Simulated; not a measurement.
Write a Python script for the Python package of the program (0.2.0) that makes a rigid scan of one bond angle of AlH₄NSeSi, SMILES [SeH][SiH]1[NH][AlH]1. Level of theory (for the species named): PBE, def2-SVP basis, multiplicity 1.

```xyz
8

Se   -2.1235    0.3713    0.9604
Si   -0.1040    0.6467    0.0244
N     1.0543   -0.3783    0.8938
Al    0.9262   -1.3068   -0.7503
H    -2.7968    1.1561   -0.2560
H     0.4360    2.0149   -0.2086
H     2.0439    0.0932    0.8477
H     0.6560   -2.6542   -1.5672
```

The script, `alh4nsesi_bend.py`:
```python
"""Bending curve of AlH4NSeSi."""

import logging
import sys

import dft as az
from ase import Atoms

logging.basicConfig(stream=sys.stdout, format="[%(levelname)s] %(message)s")
log = logging.getLogger("dft_job")
log.setLevel(logging.INFO)

BASIS_SET = "def2-SVP"
XC = "pbe"
FORCE_TOL = 0.02


def main() -> None:
    atoms = Atoms(["Se", "Si", "N", "Al", "H", "H", "H", "H"], positions=[
        (-2.1235, 0.3713, 0.9604),
        (-0.104, 0.6467, 0.0244),
        (1.0543, -0.3783, 0.8938),
        (0.9262, -1.3068, -0.7503),
        (-2.7968, 1.1561, -0.256),
        (0.436, 2.0149, -0.2086),
        (2.0439, 0.0932, 0.8477),
        (0.656, -2.6542, -1.5672),
    ])

    # start the scan from a relaxed geometry
    first = (
        az.Crystal.molecule_from_ase(atoms).calculation()
        .basis(gaussian=BASIS_SET)
        .functional(XC)
        .accuracy("medium")
        .scf(lower_state_search="off")
        .relax(force_tolerance=FORCE_TOL, max_steps=80)
    )
    atoms.positions = first.run(threads=1, backend="cpu").report["positions_ang"]

    rows = []
    for angle in [85, 95, 105, 115, 125, 140, 160]:
        bent = atoms.copy()
        bent.set_angle(1, 0, 4, angle, indices=[4])
        calculation = (
            az.Crystal.molecule_from_ase(bent).calculation()
            .basis(gaussian=BASIS_SET)
            .functional(XC)
            .accuracy("medium")
            .scf(lower_state_search="off")
        )
        rows.append((angle, calculation.run(threads=1, backend="cpu").report["free_energy_ev"]))
    floor = min(e for _, e in rows)
    for angle, e in rows:
        log.info(f"angle Si1-Se0-H4 = {angle:3d} deg   {1000 * (e - floor):9.1f} meV")


if __name__ == "__main__":
    main()
```

```console
$ python alh4nsesi_bend.py
[INFO] angle Si1-Se0-H4 =  85 deg        37.0 meV
[INFO] angle Si1-Se0-H4 =  95 deg         0.0 meV
[INFO] angle Si1-Se0-H4 = 105 deg        53.6 meV
[INFO] angle Si1-Se0-H4 = 115 deg       192.9 meV
[INFO] angle Si1-Se0-H4 = 125 deg       408.7 meV
[INFO] angle Si1-Se0-H4 = 140 deg       845.7 meV
[INFO] angle Si1-Se0-H4 = 160 deg      1501.8 meV
```

Reading the output:
- These settings explore the input space; basis and method may be short of convergence.
- The scan is rigid, and the energies are electronic, in a modest basis. The zero is the lowest point of the grid, which needn't be the minimum.
- Run time: 72 s on 1 thread of Arm Neoverse V1, on a shared host, peak memory 0.21 GiB.
